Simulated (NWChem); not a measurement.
**A calculation on bromotrifluoromethane (CBrF₃)**

SMILES: FC(Br)(F)F
```xyz
5

F      1.2957    -0.5533     1.0725
C      0.8140     0.0419     0.0000
F      1.2957    -0.5533    -1.0725
F      1.2001     1.3019     0.0000
Br    -1.1145    -0.0574     0.0000
```
Charge 0, spin multiplicity 1.

Program: NWChem. The geometry was optimised at PBE0/def2-SVP, a minimum by its harmonic frequencies.

Symmetry labels belong to the abelian group Cs used in the runs, with the axes of the coordinates shown; states degenerate in a higher group split over its labels.

The Hamiltonian is non-relativistic.

**Question.** List the lowest 6 singlet excitations that TD-PBE0/def2-SVP gives, with oscillator strengths.

**Answer.** 
| state | symmetry | energy (eV) | wavelength (nm) | f |
|---|---|---|---|---|
| 1 | a' | 6.74 | 184 | 0.000 |
| 2 | a" | 6.74 | 184 | 0.000 |
| 3 | a' | 10.03 | 124 | 0.257 |
| 4 | a" | 10.12 | 122 | 0.000 |
| 5 | a' | 10.89 | 114 | 0.004 |
| 6 | a" | 10.89 | 114 | 0.004 |
